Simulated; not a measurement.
# YSnS3: a trial structure relaxed

Aim: relax YSnS3 from this start, calcite type (R-3c, No. 167), and see where it ends.

Program: an electronic-structure code. Level of theory: DFT PBE, scalar-relativistic, plane waves, PAW. These are calculated values, not measurements.

### 1 Starting point

Symmetry: R-3c, No. 167, trigonal system. The conventional cell has a = 6.255 Å, b = 6.255 Å, c = 21.695 Å, α = 90.00°, β = 90.00°, γ = 120.00°. Around Y (site symmetry -3) lie 6 S at 2.96 Å. Around Sn (site symmetry 32) lie 3 S at 1.64 Å. Around S (site symmetry 2) lie 1 Sn at 1.64 Å.

As a file:

```xyz
10
Lattice="3.1276 1.8057 7.2315 -3.1276 1.8057 7.2315 0.0000 -3.6115 7.2315" Properties=species:S:1:pos:R:3 pbc="T T T"
Y     0.0000    0.0000    0.0000
Y     0.0000    0.0000   10.8473
Sn    0.0000    0.0000    5.4236
Sn    0.0000    0.0000   16.2709
S    -1.4887    1.8057   12.6552
S    -0.8194   -2.1922   12.6552
S     2.3082    0.3864   12.6552
S     1.4887   -1.8057    9.0394
S     0.8194    2.1922    9.0394
S    -2.3082   -0.3864    9.0394
```

### 2 Quick check of gap, pressure and forces

Contents of input.yaml:

```yaml
crystal:
  lattice:
    - [3.1276139886, 1.8057287782, 7.231529195]
    - [-3.1276139886, 1.8057287782, 7.231529195]
    - [0.0, -3.6114575564, 7.231529195]
  atoms:
    - { symbol: "Y", position: [0.0, 0.0, 0.0] }
    - { symbol: "Y", position: [0.5, 0.5, 0.5] }
    - { symbol: Sn, position: [0.25, 0.25, 0.25] }
    - { symbol: Sn, position: [0.75, 0.75, 0.75] }
    - { symbol: S, position: [0.512, 0.988, 0.25] }
    - { symbol: S, position: [0.25, 0.512, 0.988] }
    - { symbol: S, position: [0.988, 0.25, 0.512] }
    - { symbol: S, position: [0.488, 0.012, 0.75] }
    - { symbol: S, position: [0.75, 0.488, 0.012] }
    - { symbol: S, position: [0.012, 0.75, 0.488] }
basis:
  ecutwfc: 420
kpoints:
  mp_grid: { grid: [3, 3, 3] }
hamiltonian:
  xc: pbe
scf:
  occupations: { method: gaussian, width: 0.1 }
  lower_state_search: "off"
output:
  forces: true
  stress: true
  eigenvalues: true
```

Run with:

```console
$ dft run input.yaml --threads 1 --pin off --max-ram 2560MiB --backend cpu --events-out ev --progress --plain --runs-dir out
```

The log of the run, shortened:

```text
[...]
SCF converged after 8 iterations
Free energy (F): -25097.862564 eV
[...]
E sigma→0 (E₀):  -25097.830159 eV
Entropy (-TS):   -0.064809 eV (-6.481 meV/atom)
Fermi energy:    9.445401 eV
[...]
--- Forces (eV/Å), atoms counted from 1 ---
  atom   1  Y     -0.00000000     0.00000000     0.00000000
  atom   2  Y     -0.00000000     0.00000000     0.00000000
  atom   3  Sn    -0.00000000    -0.00000000     0.00000000
  atom   4  Sn     0.00000000    -0.00000000    -0.00000000
  atom   5  S     52.03165686    -0.00000000     0.00000000
  atom   6  S    -26.01582843    45.06073665     0.00000000
  atom   7  S    -26.01582843   -45.06073665    -0.00000000
  atom   8  S    -52.03165686     0.00000000    -0.00000000
[...]
--- Stress (GPa, compression-positive) ---
      163.865127       0.000000      -0.000000
        0.000000     163.865127       0.000000
       -0.000000       0.000000      -7.133986
  P = ⅓ Tr σ = 106.8654 GPa (1068.654 kbar)
--- Band table (eV; the first three rows and the last of 6) ---
[...]
```

Wall time 7.1 s (1 thread of Arm Neoverse V1, shared host); peak memory 0.56 GiB.

From the probe: pressure 106.9 GPa, largest force 52.03 eV/Å, gap on this mesh none (metal). With stress or forces this large, a rough relaxation on a coarse mesh goes ahead of the careful one.

(Continued in part 2 of 3.)
